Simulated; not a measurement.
# AlI (charge +1): ladder of basis sets in Python

How does the energy of AlI (charge +1) converge with the basis? The task is a ladder of basis sets, for AlI (charge +1).

All numbers are computed with the Python package of the program. The levels of theory stand in the script.

### 1 The system

Bond lengths: Al1–I2 2.605 Å.

The script holds or builds the structure itself.

### 2 The script

File basis_ali.py:

```python
'''Basis-set convergence for AlI(+).'''

import dft as az

params = {
    'functional': 'PBE0',
    'charge': 1,
}

geometry_ang = [
    ('Al', (0.0, 0.0, 0.0)),
    ('I', (0.0, 0.0, 2.605)),
]
system = az.Crystal.molecule()
for symbol, xyz in geometry_ang:
    system = system.atom(symbol, xyz)

base = (
    system.calculation()
    .functional(params['functional'])
    .charge(params['charge'])
    .spin('collinear', total=1)
)

energies = {}
for basis in ['def2-SVP', 'def2-SVPD', 'def2-TZVP', 'def2-TZVPP']:
    data = base.basis(gaussian=basis).run(threads=1).report
    size = data['n_frozen'] + data['n_occupied'][0] + data['n_virtual'][0]
    energies[basis] = (data['reference_energy_ev'] / 27.211386246, data['free_energy_ev'] / 27.211386246)
    print(f'{basis:14s} {size:4d} orbitals  reference {energies[basis][0]:14.6f} Ha  total {energies[basis][1]:14.6f} Ha')

last = energies['def2-TZVPP'][1]
for basis, (_, total) in energies.items():
    print(f'{basis:14s} lies {27.211386 * (total - last):9.4f} eV above def2-TZVPP')
```

### 3 What the engine is handed

The package turns the script's settings into the engine's input (first run):

```yaml
crystal:
  periodic: [false, false, false]
  atoms:
    - { symbol: Al, position_ang: [0.0, 0.0, 0.0] }
    - { symbol: I, position_ang: [0.0, 0.0, 2.605] }
basis:
  gaussian:
    orbitals: def2-SVP
hamiltonian:
  xc: pbe0
magnetization:
  spin_polarized: true
  initial_magnetization: 1.0
total_charge: 1.0
```

### 4 Launch

The run is started by

```console
$ python basis_ali.py
```

Log:

```text
def2-SVP         44 orbitals  reference    -539.666187 Ha  total    -539.666187 Ha
def2-SVPD        59 orbitals  reference    -539.669129 Ha  total    -539.669129 Ha
def2-TZVP        87 orbitals  reference    -539.762993 Ha  total    -539.762993 Ha
def2-TZVPP       92 orbitals  reference    -539.763057 Ha  total    -539.763057 Ha
def2-SVP       lies    2.6360 eV above def2-TZVPP
def2-SVPD      lies    2.5559 eV above def2-TZVPP
def2-TZVP      lies    0.0017 eV above def2-TZVPP
def2-TZVPP     lies    0.0000 eV above def2-TZVPP
```

Run time: 18 s. Hardware: 1 thread of Arm Neoverse N1, shared host; peak memory 0.25 GiB.

### 5 What changed from run to run

The engine's inputs for the other runs:

Run 2, against run 1:

```diff
@@ -8 +8 @@
-    orbitals: def2-SVP
+    orbitals: def2-SVPD
```

Run 3, against run 1:

```diff
@@ -8 +8 @@
-    orbitals: def2-SVP
+    orbitals: def2-TZVP
```

Run 4, against run 1:

```diff
@@ -8 +8 @@
-    orbitals: def2-SVP
+    orbitals: def2-TZVPP
```

### 6 The runs side by side

The 4 runs, in the order started:

```tsv
run	basis	energy (eV)	<S²>	SCF cycles	CPU time (s)
1	def2-SVP	-14685.0651	0.76	26	3.1
2	def2-SVPD	-14685.1451	0.76	26	4.6
3	def2-TZVP	-14687.6993	0.76	23	4.7
4	def2-TZVPP	-14687.7010	0.76	26	5.3
```

### 7 What came out

| quantity | value |
| --- | --- |
| runs compared | 4 |
| change of the total from set to set | -0.080, -2.554, -0.002 eV |

**Reading.** Against def2-SVP: def2-SVPD -2.9 mHa, def2-TZVP -96.8 mHa and def2-TZVPP -96.9 mHa. The last step alone is -0.06 mHa (these two sets differ little on atoms other than hydrogen). From the first set to the last the time grows from 3.1 to 5.3 s. Notes:
- The drop along the ladder measures the basis error, and is no property of the molecule.
- The geometry is a force-field or estimated start, not a minimum of this method, and the last set is no limit. Much of the fall in a total is atomic energy, which cancels in bond and reaction energies.
- def2 sets replace the cores of elements past krypton by effective core potentials.
- The species is open-shell (spin multiplicity 2).
- The spin state was assumed, and another may lie lower.
